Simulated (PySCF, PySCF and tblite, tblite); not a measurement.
# C4H8Ge: telling isomers apart by computed NMR, part 4 of 4

PySCF and tblite. Atoms count from 0.

### Step 25. Couplings, isomer E, conformer 1: B3LYP/6-31G*+pcJ-1

Job settings and geometry (Å):

```
{"job": {"xc": "B3LYP", "basis": {"default": "6-31G*", "H": "pcJ-1"}, "nuclei": ["H", "F", "P", "Si", "B"], "kind": "j"}, "charge": 0, "multiplicity": 1}
C      2.272039    -1.019506    -0.058171
C      1.130461    -0.411387     0.025556
C     -0.025315     0.175378     0.094336
C     -0.244981     1.479218     0.811450
Ge    -1.602415    -0.620502    -0.750885
H      2.960307    -0.828209    -0.866121
H      2.587945    -1.739492     0.680055
H     -0.618554     2.227951     0.111767
H     -0.995141     1.349644     1.592516
H      0.675721     1.843914     1.262061
H     -2.206202     0.333463    -1.737185
H     -2.663351    -0.894841     0.272027
H     -1.274904    -1.895147    -1.455134
```

What it wrote:

```text
coarse grid: 47912 points
cycle   1  E = -2233.8898122953  dE = -1.343e-01  |g| = 5.478e-01  |ddm| = 3.498e+00
cycle   2  E = -2233.8725761354  dE =  1.724e-02  |g| = 6.345e-01  |ddm| = 1.012e+00
cycle   3  E = -2233.9433700063  dE = -7.079e-02  |g| = 3.628e-02  |ddm| = 6.362e-01
cycle   4  E = -2233.9434873303  dE = -1.173e-04  |g| = 2.983e-02  |ddm| = 6.589e-02
cycle   5  E = -2233.9437116649  dE = -2.243e-04  |g| = 6.861e-03  |ddm| = 3.353e-02
cycle   6  E = -2233.9437250640  dE = -1.340e-05  |g| = 2.017e-03  |ddm| = 9.950e-03
cycle   7  E = -2233.9437260285  dE = -9.645e-07  |g| = 5.455e-04  |ddm| = 2.206e-03
final grid: 100848 points
cycle   8  E = -2233.9437392724  dE =  1.544e-07  |g| = 1.003e-03  |ddm| = 2.079e-03
cycle   9  E = -2233.9437385804  dE =  6.920e-07  |g| = 1.911e-03  |ddm| = 2.773e-03
cycle  10  E = -2233.9437395277  dE = -9.474e-07  |g| = 8.785e-05  |ddm| = 1.852e-03
cycle  11  E = -2233.9437395297  dE = -1.999e-09  |g| = 2.349e-05  |ddm| = 1.121e-04
cycle  12  E = -2233.9437395299  dE = -1.392e-10  |g| = 4.995e-06  |ddm| = 2.664e-05
converged SCF energy = -2233.9437395299

Indirect spin-spin couplings (Hz)
  i      j    bonds     total        FC       PSO       DSO        SD
  5 H    6 H    2    -15.459   -14.976     3.071    -3.555         -
  5 H    7 H    5      6.210     6.439     0.489    -0.718         -
  5 H    8 H    5      5.156     5.572     0.806    -1.222         -
  5 H    9 H    5      0.241     0.370     0.270    -0.399         -
  5 H   10 H    5      1.843     2.501     0.340    -0.998         -
  5 H   11 H    5      1.028     2.108     0.583    -1.664         -
  6 H    7 H    5      5.313     5.728     0.803    -1.218         -
  6 H    8 H    5      6.071     6.303     0.497    -0.729         -
  6 H    9 H    5      0.233     0.358     0.262    -0.388         -
  6 H   10 H    5      0.864     1.962     0.585    -1.683         -
  6 H   11 H    5      2.016     2.645     0.328    -0.957         -
  7 H    8 H    2    -17.101   -17.118     2.200    -2.183         -
  7 H    9 H    2    -13.644   -13.409     2.201    -2.435         -
  7 H   11 H    4     -1.307    -0.690     0.342    -0.960         -
  7 H   12 H    4     -1.731     0.458     0.689    -2.878         -
  8 H    9 H    2    -13.605   -13.372     2.199    -2.431         -
  8 H   10 H    4     -1.179    -0.643     0.300    -0.836         -
  8 H   12 H    4     -1.708     0.530     0.699    -2.938         -
  9 H   10 H    4     -1.021    -0.418     0.792    -1.396         -
  9 H   11 H    4     -1.018    -0.412     0.782    -1.388         -
  9 H   12 H    4      3.615     4.939     0.849    -2.172         -
 10 H   11 H    2      6.034     9.410     0.823    -4.199         -
 10 H   12 H    2      6.301    10.138     0.876    -4.713         -
 11 H   12 H    2      6.324    10.157     0.876    -4.709         -
```

It took 13 s on 1 thread of AMD EPYC 7B13, shared host.

Key values: HOMO -6.89 eV, LUMO 0.16 eV; dipole 0.57 D.

### Step 26. Boltzmann average, isomer E: properties at PBE0/pcSseg-1

Job settings and geometry (Å):

```
{"job": {"study": "conf", "smiles": "C=C=[C](C)[GeH3]", "search": {"seed": 7270, "n_embed": 45, "ff_keep": 10, "window": 2.5, "nmax": 3, "temps": [250, 298.15, 350], "t_ref": 298.15, "order": 0.0005}, "level": {"nmr": {"xc": "PBE0", "basis": "pcSseg-1"}, "sp": {"xc": "CAM-B3LYP", "basis": "def2-TZVP"}, "j": {"xc": "B3LYP", "basis": {"default": "6-31G*", "H": "pcJ-1"}, "nuclei": ["H", "F", "P", "Si", "B"]}}, "kind": "conf"}, "charge": 0, "multiplicity": 1}
C      2.272039    -1.019506    -0.058171
C      1.130461    -0.411387     0.025556
C     -0.025315     0.175378     0.094336
C     -0.244981     1.479218     0.811450
Ge    -1.602415    -0.620502    -0.750885
H      2.960307    -0.828209    -0.866121
H      2.587945    -1.739492     0.680055
H     -0.618554     2.227951     0.111767
H     -0.995141     1.349644     1.592516
H      0.675721     1.843914     1.262061
H     -2.206202     0.333463    -1.737185
H     -2.663351    -0.894841     0.272027
H     -1.274904    -1.895147    -1.455134
```

What it wrote:

```text
conformer  sym    E(xTB)   E(DFT)   G(298.15 K)  weight  dipole/D
    1     Cs      0.000    0.000    0.000   1.0000    0.488

mean shielding (ppm) by class
class atoms           250 K   298.15 K      350 K
  0 C  0            115.283    115.283    115.283
  1 C  1            -33.148    -33.148    -33.148
  2 C  2             98.108     98.108     98.108
  3 C  3             165.15     165.15     165.15
  4 Ge 4            1544.35    1544.35    1544.35
  5 H  5,6           27.113     27.113     27.113
  6 H  7,8,9         29.751     29.751     29.751
  7 H  10,11,12      27.828     27.828     27.828
```

Run time: 39 s. Hardware: 1 thread of AMD EPYC 7B13, shared host. This counts the runs that the step sums up.

The search (ETKDG and KDG, UFF, GFN2-xTB) embedded 45 structures, kept 7 distinct ones after the force field and 1 after xTB; 1 was carried on (window 2.5 kcal/mol at the search's own energies). Energies: CAM-B3LYP/def2-TZVP with D3(BJ).

The conformers at 298 K:

| no. | group | mirror pair | ΔE xTB | ΔE DFT | ΔG | weight (%) | μ (D) | A, B, C (GHz) |
| --- | --- | --- | --- | --- | --- | --- | --- | --- |
| 1 | Cs | no | 0.00 | 0.00 | 0.00 | 100.0 | 0.49 | 5.00, 1.87, 1.41 |

Energies in kcal/mol. ΔG holds xTB vibrations and rotation, symmetry numbers and mirror pairs.

Shifts against references run at the same level (¹³C TMS 186.9, ⁷³Ge GeMe4 1331, ¹H TMS 31.72 ppm of shielding), by class of atoms, at 298 K:

```
        atoms                                              environment  average
           C1                              central carbon of an allene    220.1
           C2                terminal carbon of a cumulated C=C=C unit     88.8
           C0                terminal carbon of a cumulated C=C=C unit     71.6
           C3                                    allylic methyl carbon     21.8
       H5, H6  hydrogen on a terminal carbon of a cumulated C=C=C unit     4.60
H10, H11, H12                      hydrogen on a germanium bonded to C     3.89
   H7, H8, H9                     hydrogen on an allylic methyl carbon     1.97
          Ge4                               germanium bonded to C, 3 H     -213
```

Couplings (Hz, B3LYP/6-31G*+pcJ-1; one pair named for each class, the eight largest averages at most for each number of bonds), from conformers that hold 100 % of the weight:

| pair | bonds | average |
| --- | --- | --- |
| H5–H6 | 2 | -15.5 |
| H7–H8 | 2 | -14.8 |
| H10–H11 | 2 | 6.2 |

Effective distances for nuclear Overhauser effects, ⟨r⁻⁶⟩^(−1/6) as a mean over all pairs of two classes, so longer than the nearest pair where a class holds remote atoms (Å): H7···H10 3.68.

### Step 27. Shieldings, isomer C, conformer 1: PBE0/pcSseg-1 in chloroform

Job settings and geometry (Å):

```
{"job": {"xc": "PBE0", "basis": "pcSseg-1", "solvent": "chloroform", "grid": 1, "kind": "nmr", "pop": false}, "charge": 0, "multiplicity": 1}
C     -1.906044    -0.054866    -1.058259
C     -1.028840    -0.108325    -0.089223
C     -0.636252     0.295565     1.256415
C      0.253281    -0.609020     0.408216
Ge     1.926364     0.103563    -0.304088
H     -1.753428    -0.577918    -1.988584
H     -2.821240     0.507516    -0.961331
H     -0.318531     1.319244     1.413021
H     -1.154313    -0.130984     2.104939
H      0.283896    -1.656386     0.692432
H      2.343572    -0.610031    -1.550113
H      1.765792     1.553043    -0.627043
H      3.041353    -0.030913     0.685890
```

What it wrote:

```text
final grid: 47912 points
cycle   1  E = -2233.4063237894  dE = -3.712e-02  |g| = 8.734e-01  |ddm| = 3.389e+00
cycle   2  E = -2233.3935743905  dE =  1.275e-02  |g| = 8.589e-01  |ddm| = 8.671e-01
cycle   3  E = -2233.4658901638  dE = -7.232e-02  |g| = 7.600e-02  |ddm| = 5.331e-01
cycle   4  E = -2233.4665075964  dE = -6.174e-04  |g| = 2.586e-02  |ddm| = 6.848e-02
cycle   5  E = -2233.4666598122  dE = -1.522e-04  |g| = 6.698e-03  |ddm| = 2.357e-02
cycle   6  E = -2233.4666707807  dE = -1.097e-05  |g| = 1.254e-03  |ddm| = 6.843e-03
cycle   7  E = -2233.4666711367  dE = -3.560e-07  |g| = 4.110e-04  |ddm| = 1.531e-03
cycle   8  E = -2233.4666711791  dE = -4.244e-08  |g| = 6.707e-05  |ddm| = 4.685e-04
cycle   9  E = -2233.4666711801  dE = -1.011e-09  |g| = 2.776e-05  |ddm| = 1.039e-04
cycle  10  E = -2233.4666711803  dE = -1.955e-10  |g| = 5.095e-06  |ddm| = 2.693e-05
converged SCF energy = -2233.4666711803

GIAO shielding tensors (ppm)
atom      isotropic    diamagn.    paramagn.     s11        s22        s33       span
  0 C       78.673     256.194    -177.520    -22.249     88.560    169.710    191.958
  1 C       44.647     262.269    -217.622    -54.433     -6.904    195.278    249.711
  2 C      177.134     251.980     -74.846    149.461    167.239    214.703     65.242
  3 C      185.467     252.521     -67.054    159.602    173.375    223.425     63.823
  4 Ge    1538.099    2754.663   -1216.564   1447.979   1481.863   1684.456    236.478
  5 H       25.850      31.371      -5.522     23.174     23.795     30.580      7.407
  6 H       25.804      29.485      -3.681     23.362     23.845     30.204      6.842
  7 H       30.666      31.168      -0.501     24.627     29.044     38.328     13.701
  8 H       30.171      30.308      -0.138     24.820     25.948     39.743     14.923
  9 H       30.632      31.022      -0.390     23.699     26.965     41.232     17.532
 10 H       27.955      29.122      -1.167     21.036     22.949     39.880     18.844
 11 H       28.766      29.201      -0.435     22.122     24.309     39.866     17.743
 12 H       27.886      28.736      -0.850     21.203     22.656     39.798     18.595
```

It took 8.5 s on 1 thread of AMD EPYC 7B13, shared host.

In short: HOMO -7.40 eV, LUMO 0.07 eV; dipole 0.65 D.

### Step 28. Single-point energy, isomer C, conformer 1: BHandHLYP/6-311G** in chloroform

Changed since step 27:

```diff
@@ -1,2 +1,2 @@
-{"job": {"xc": "PBE0", "basis": "pcSseg-1", "solvent": "chloroform", "grid": 1, "kind": "nmr", "pop": false}, "charge": 0, "multiplicity": 1}
+{"job": {"xc": "BHandHLYP", "basis": "6-311G**", "solvent": "chloroform", "kind": "sp"}, "charge": 0, "multiplicity": 1}
 C     -1.906044    -0.054866    -1.058259
```

What it wrote:

```text
coarse grid: 47912 points
cycle   1  E = -2233.9784462473  dE = -1.125e+00  |g| = 1.288e+00  |ddm| = 2.815e+00
cycle   2  E = -2233.9932774430  dE = -1.483e-02  |g| = 7.805e-01  |ddm| = 5.780e-01
cycle   3  E = -2234.0290561907  dE = -3.578e-02  |g| = 2.429e-01  |ddm| = 3.439e-01
cycle   4  E = -2234.0328075198  dE = -3.751e-03  |g| = 1.274e-02  |ddm| = 7.879e-02
cycle   5  E = -2234.0328413122  dE = -3.379e-05  |g| = 5.755e-03  |ddm| = 1.318e-02
cycle   6  E = -2234.0328493483  dE = -8.036e-06  |g| = 1.306e-03  |ddm| = 5.434e-03
final grid: 100848 points
cycle   7  E = -2234.0328737788  dE =  1.464e-07  |g| = 1.659e-03  |ddm| = 2.261e-03
cycle   8  E = -2234.0328734316  dE =  3.471e-07  |g| = 2.028e-03  |ddm| = 2.441e-03
cycle   9  E = -2234.0328744469  dE = -1.015e-06  |g| = 6.948e-05  |ddm| = 1.334e-03
cycle  10  E = -2234.0328744479  dE = -9.722e-10  |g| = 1.930e-05  |ddm| = 4.806e-05
converged SCF energy = -2234.0328744479
```

Run time: 5.4 s. Hardware: 1 thread of AMD EPYC 7B13, shared host.

Key values: HOMO -8.28 eV, LUMO 1.19 eV; dipole 0.76 D.

### Step 29. Averages, isomer C: properties at PBE0/pcSseg-1 in chloroform

Job settings and geometry (Å):

```
{"job": {"study": "conf", "smiles": "C=C1C[C@@H]1[GeH3]", "search": {"seed": 7270, "n_embed": 45, "ff_keep": 10, "window": 2.5, "nmax": 3, "temps": [250, 298.15, 350], "t_ref": 298.15, "order": 0.0005}, "level": {"nmr": {"xc": "PBE0", "basis": "pcSseg-1", "solvent": "chloroform", "grid": 1}, "sp": {"xc": "BHandHLYP", "basis": "6-311G**", "solvent": "chloroform"}, "change": "PBE0/pcSseg-1; solvent chloroform; energies BHandHLYP/6-311G**; grid level 1"}, "kind": "conf"}, "charge": 0, "multiplicity": 1}
C     -1.906044    -0.054866    -1.058259
C     -1.028840    -0.108325    -0.089223
C     -0.636252     0.295565     1.256415
C      0.253281    -0.609020     0.408216
Ge     1.926364     0.103563    -0.304088
H     -1.753428    -0.577918    -1.988584
H     -2.821240     0.507516    -0.961331
H     -0.318531     1.319244     1.413021
H     -1.154313    -0.130984     2.104939
H      0.283896    -1.656386     0.692432
H      2.343572    -0.610031    -1.550113
H      1.765792     1.553043    -0.627043
H      3.041353    -0.030913     0.685890
```

What it wrote:

```text
conformer  sym    E(xTB)   E(DFT)   G(298.15 K)  weight  dipole/D
    1     C1      0.000    0.000    0.000   1.0000    0.760

mean shielding (ppm) by class
class atoms           250 K   298.15 K      350 K
  0 C  0             78.674     78.674     78.674
  1 C  1             44.647     44.647     44.647
  2 C  2            177.134    177.134    177.134
  3 C  3            185.467    185.467    185.467
  4 Ge 4           1538.099   1538.099   1538.099
  5 H  5              25.85      25.85      25.85
  6 H  6             25.804     25.804     25.804
  7 H  7             30.666     30.666     30.666
  8 H  8             30.171     30.171     30.171
  9 H  9             30.632     30.632     30.632
 10 H  10,11,12      28.202     28.202     28.202
```

Run time: 14 s. Hardware: 1 thread of AMD EPYC 7B13, shared host. This counts the runs that the step sums up.

Against the first level, at 298 K (shieldings, ppm; largest changes first):

```csv
atoms,PBE0/pcSseg-1,PBE0/pcSseg-1 in chloroform,change
C1,46.1,44.6,-1.5
C0,77.8,78.7,+0.9
C2,176.7,177.1,+0.4
Ge4,1538,1538,-0
C3,185.3,185.5,+0.2
H9,30.80,30.63,-0.17
H8,30.28,30.17,-0.11
H7,30.78,30.67,-0.11
H5,25.92,25.85,-0.07
H6,25.87,25.80,-0.07
```

Weights: from CAM-B3LYP/def2-TZVP energies 1: 100 %; from BHandHLYP/6-311G** in chloroform energies 1: 100 % (with a dispersion term where the level has one and the same thermal terms, so they don't follow from the SCF energies alone). Times: 36 s and 14 s.

### Step 30. The test of assignment

Job settings and geometry (Å):

```
{"job": {"study": "set", "relation": "constitutional isomers", "members": [{"smiles": "[GeH3:1][C@@H:2]1[CH:3]=[CH:4][CH2:5]1"}, {"smiles": "[CH3:1][C:2]#[C:3][CH2:4][GeH3:5]"}, {"smiles": "[CH2:1]=[C:2]1[CH2:3][C@@H:4]1[GeH3:5]"}, {"smiles": "[CH:1]#[C:2][C@H:3]([CH3:4])[GeH3:5]"}, {"smiles": "[CH2:1]=[C:2]=[C:3]([CH3:4])[GeH3:5]"}], "charge": 0, "search": {"seed": 7270, "n_embed": 45, "ff_keep": 10, "window": 2.5, "nmax": 3, "temps": [250, 298.15, 350], "t_ref": 298.15, "order": 0.0005}, "level": {"nmr": {"xc": "PBE0", "basis": "pcSseg-1"}, "sp": {"xc": "CAM-B3LYP", "basis": "def2-TZVP"}, "j": {"xc": "B3LYP", "basis": {"default": "6-31G*", "H": "pcJ-1"}, "nuclei": ["H", "F", "P", "Si", "B"]}}, "dp4": {"C": [2.5, 10], "H": [0.15, 10]}, "second_levels": [{"nmr": {"xc": "PBE0", "basis": "pcSseg-1", "solvent": "chloroform", "grid": 1}, "wide": true, "sp": {"xc": "BHandHLYP", "basis": "6-311G**", "solvent": "chloroform"}, "change": "PBE0/pcSseg-1; solvent chloroform; energies BHandHLYP/6-311G**; grid level 1"}], "kind": "set"}, "charge": 0, "multiplicity": 1}
Ge     1.799725     0.448643     0.135243
C      0.157171    -0.569976    -0.263898
C     -0.834460     0.117077    -1.157284
C     -1.772858     0.197962    -0.218802
C     -0.947152    -0.491142     0.825150
H      2.583117    -0.184671     1.242995
H      1.465946     1.843488     0.554296
H      2.701653     0.535041    -1.055340
H      0.405434    -1.588412    -0.571129
H     -0.772434     0.421257    -2.187694
H     -2.767921     0.604421    -0.179970
H     -1.328063    -1.453443     1.164448
H     -0.694546     0.120242     1.694256
```

What it wrote:

```text
isomer  G rel   conformers  SMILES
A     7.195      1   [GeH3][C@@H]1C=CC1
B     0.000      1   CC#C[CH2][GeH3]
C    10.394      1   C=C1C[C@@H]1[GeH3]
D     7.350      1   C#C[C@H](C)[GeH3]
E     0.293      1   C=C=[C](C)[GeH3]

signals of isomer C at the second level: probabilities [0.0, 0.0, 1.0, 0.0, 0.0]
```

Hardware: 1 thread of AMD EPYC 7B13, shared host.

The 5 candidates (constitutional isomers), with energies and dipoles from their ensembles above, at 298 K; shieldings at PBE0/pcSseg-1:

```
isomer              SMILES  conformers    ΔE     ΔG  μ rms (D)
     A  [GeH3][C@@H]1C=CC1           1  4.29   7.20       0.73
     B     CC#C[CH2][GeH3]           1  0.00   0.00       0.49
     C  C=C1C[C@@H]1[GeH3]           1  8.46  10.39       0.59
     D   C#C[C@H](C)[GeH3]           1  6.67   7.35       0.75
     E    C=C=[C](C)[GeH3]           1  0.08   0.29       0.49
```

Energies in kcal/mol.

The signals of isomer C, computed at a second level (PBE0/pcSseg-1 in chloroform), stand in for a spectrum. The test takes 4 C values, 5 H values (hydrogens on carbon alone). Each candidate's shieldings are matched to them as sorted lists by a straight-line fit, or by a shift alone where signals are few or close (slope 1; a small slope inflates the errors), and the errors are weighed by Student-t tails (C: width 2.5 ppm, H: width 0.15 ppm).

```csv
candidate,C slope,C mean error,C largest,H slope,H mean error,H largest,P(C),P(H),P(all)
A,0.90,7.6,15.2,0.75,0.13,0.22,0.0,1.2,0.0
B,0.64,9.4,18.8,0.00,1.66,4.14,0.0,0.0,0.0
C,0.99,0.6,1.2,1.01,0.01,0.01,99.6,98.3,100.0
D,0.56,3.4,4.5,0.10,1.58,3.64,0.4,0.0,0.0
E,1.03,33.5,54.3,0.56,0.13,0.33,0.0,0.6,0.0
```

Errors in ppm, probabilities in per cent.

### Step 31. Summary of results

What follows sums up all 4 parts.

| quantity | value |
| --- | --- |
| conformers, isomer A | 1; the first in weight is no. 1 (C1), 100 % at 298 K |
| root-mean-square dipole, isomer A | 0.73 D |
| averaged ¹³C shifts, isomer A (PBE0/pcSseg-1) | 149.1, 142.4, 37.5, 31.5 ppm |
| averaged ¹H shifts, isomer A (PBE0/pcSseg-1) | 6.42, 6.23, 3.51, 2.99, 2.86, 2.57 ppm |
| conformers, isomer B | 1; the first in weight is no. 1 (Cs), 100 % at 298 K |
| root-mean-square dipole, isomer B | 0.49 D |
| averaged ¹³C shifts, isomer B (PBE0/pcSseg-1) | 82.1, 81.4, 4.9, 0.5 ppm |
| averaged ¹H shifts, isomer B (PBE0/pcSseg-1) | 3.62, 1.94, 1.94 ppm |
| conformers, isomer C | 1; the first in weight is no. 1 (C1), 100 % at 298 K |
| root-mean-square dipole, isomer C | 0.59 D |
| averaged ¹³C shifts, isomer C (PBE0/pcSseg-1) | 140.8, 109.1, 10.2, 1.7 ppm |
| averaged ¹H shifts, isomer C (PBE0/pcSseg-1) | 5.85, 5.80, 3.54, 1.43, 0.94, 0.92 ppm |
| conformers, isomer D | 1; the first in weight is no. 1 (C1), 100 % at 298 K |
| root-mean-square dipole, isomer D | 0.75 D |
| averaged ¹³C shifts, isomer D (PBE0/pcSseg-1) | 91.6, 75.3, 21.1, 11.6 ppm |
| averaged ¹H shifts, isomer D (PBE0/pcSseg-1) | 3.69, 2.28, 1.56, 1.47 ppm |
| conformers, isomer E | 1; the first in weight is no. 1 (Cs), 100 % at 298 K |
| root-mean-square dipole, isomer E | 0.49 D |
| averaged ¹³C shifts, isomer E (PBE0/pcSseg-1) | 220.1, 88.8, 71.6, 21.8 ppm |
| averaged ¹H shifts, isomer E (PBE0/pcSseg-1) | 4.60, 3.89, 1.97 ppm |
| lowest in free energy | B, E, within 0.5 kcal/mol of one another |
| signals of C (PBE0/pcSseg-1 in chloroform) | best fit C, 100 % |

**Reading.** The search found one conformer for isomer A in the window, so the averages are its own values. Spin-orbit coupling is left out, which matters at and beside the heavy atoms. The search found one conformer for isomer B in the window, so the averages are its own values. The search found one conformer for isomer C in the window, so the averages are its own values. The search found one conformer for isomer D in the window, so the averages are its own values. The search found one conformer for isomer E in the window, so the averages are its own values. Going from PBE0/pcSseg-1 to PBE0/pcSseg-1 in chloroform moves C1 of isomer C most, by 1.5 ppm of raw shielding. The test names the right isomer, C, with 100 %. The stand-in spectrum is computed, so it shares geometries and errors with the candidates; a measured one would test harder.
